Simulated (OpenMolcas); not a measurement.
**C2H4CuO6 (Cu(ox)(H2O)2): an attempt with OpenMolcas**

Aim: the vertical excitations of C2H4CuO6 (Cu(ox)(H2O)2).

The calculation is run with OpenMolcas 26.06.

### 1 Starting point

The species is C2H4CuO6 (13 atoms), meant as a doublet with charge 0. SMILES: `O=C1[O][Cu](<-[OH2])(<-[OH2])[O]C1=O`. Geometry: a GFN2-xTB relaxation, a rough one for these elements and not checked as a minimum. This is one conformer, not always the lowest.

Bond lengths: Cu1–O2 2.136 Å, O2–C3 1.223 Å, C3–O4 1.187 Å, C5–O6 1.187 Å, Cu1–O7 2.133 Å, C5–O7 1.223 Å, Cu1–O8 2.094 Å, Cu1–O11 2.091 Å, O8–H9 0.967 Å, O8–H10 0.963 Å, O11–H12 0.966 Å, O11–H13 0.963 Å. Some angles: Cu1–O2–C3 118.0°, O2–Cu1–O7 78.0°, O2–Cu1–O8 135.6°, O2–Cu1–O11 83.8°, O7–Cu1–O8 83.8°, O7–Cu1–O11 135.6°, O8–Cu1–O11 134.1°, O2–C3–O4 140.4°, O6–C5–O7 140.3°, Cu1–O7–C5 118.1°. A long bond or contact: C3–C5 1.831 Å.

### 2 The job

coord.xyz reads:

```xyz
13

Cu    -0.722660    -0.726590     0.004220
O      1.153730    -0.246470     0.904860
C      1.806830     0.666340     0.420050
O      2.931870     1.032080     0.317540
C      0.654750     1.805360    -0.433510
O      1.010500     2.934200    -0.337820
O     -0.255680     1.142930    -0.910710
O     -2.663690     0.053870     0.082870
H     -2.584730     0.653930    -0.670900
H     -2.667940     0.598790     0.876950
O      0.064760    -2.662860    -0.064280
H      0.676690    -2.574230     0.677880
H      0.595560    -2.677330    -0.867140
```

step10.inp reads:

```
&gateway
coord = coord.xyz
basis = ANO-R1
group = NoSym
ricd
&seward
&rasscf
fileorb = $CurrDir/step2.RasOrb
spin = 2
nactel = 9 0 0
inactive = 42
ras2 = 5
ciroot = 5 5 1
orblisting = Nothing
orbappear = Compact
&caspt2
multistate = all
```

Run with:

```
$ export MOLCAS_MEM=2
$ pymolcas step10.inp > step10.log
```

What it wrote:

```text
--- Start Module: gateway ---

                                              &GATEWAY

                       available to each process: 2.0 MB of memory, 1 thread

---------------------------------------------------------------------------------------------
  Nr.	 Label		Type		Offset		Length	   Atime	  Address
---------------------------------------------------------------------------------------------
  1	FILETABL    	CHAR	-30844124402264	       26929           5	[0x555589b640b0]
  2	DBSC        	CHAR	    -297833208	     1456001          58	[0x7162ed09c010]
---------------------------------------------------------------------------------------------
Maximal available memory for Molcas = 517070
 ?mma_allo_?D: error: out-of-memory
 label: Shells
  available (kB):          517
  required  (kB):          792

--- Stop Module: gateway /rc=-6 ---

.########################.
.# Non-zero return code #.
.########################.

    Timing: Wall=0.05 User=0.03 System=0.01
```

It took 0.32 s on 1 thread of Intel Xeon Platinum 8259CL at 2.50GHz (Skylake/Cascade Lake), shared host; peak memory 0.087 GiB.

### 3 What went wrong

The run ended with an error.

The telling line is `?mma_allo_?D: error: out-of-memory`. What is wrong: too little memory is allowed.
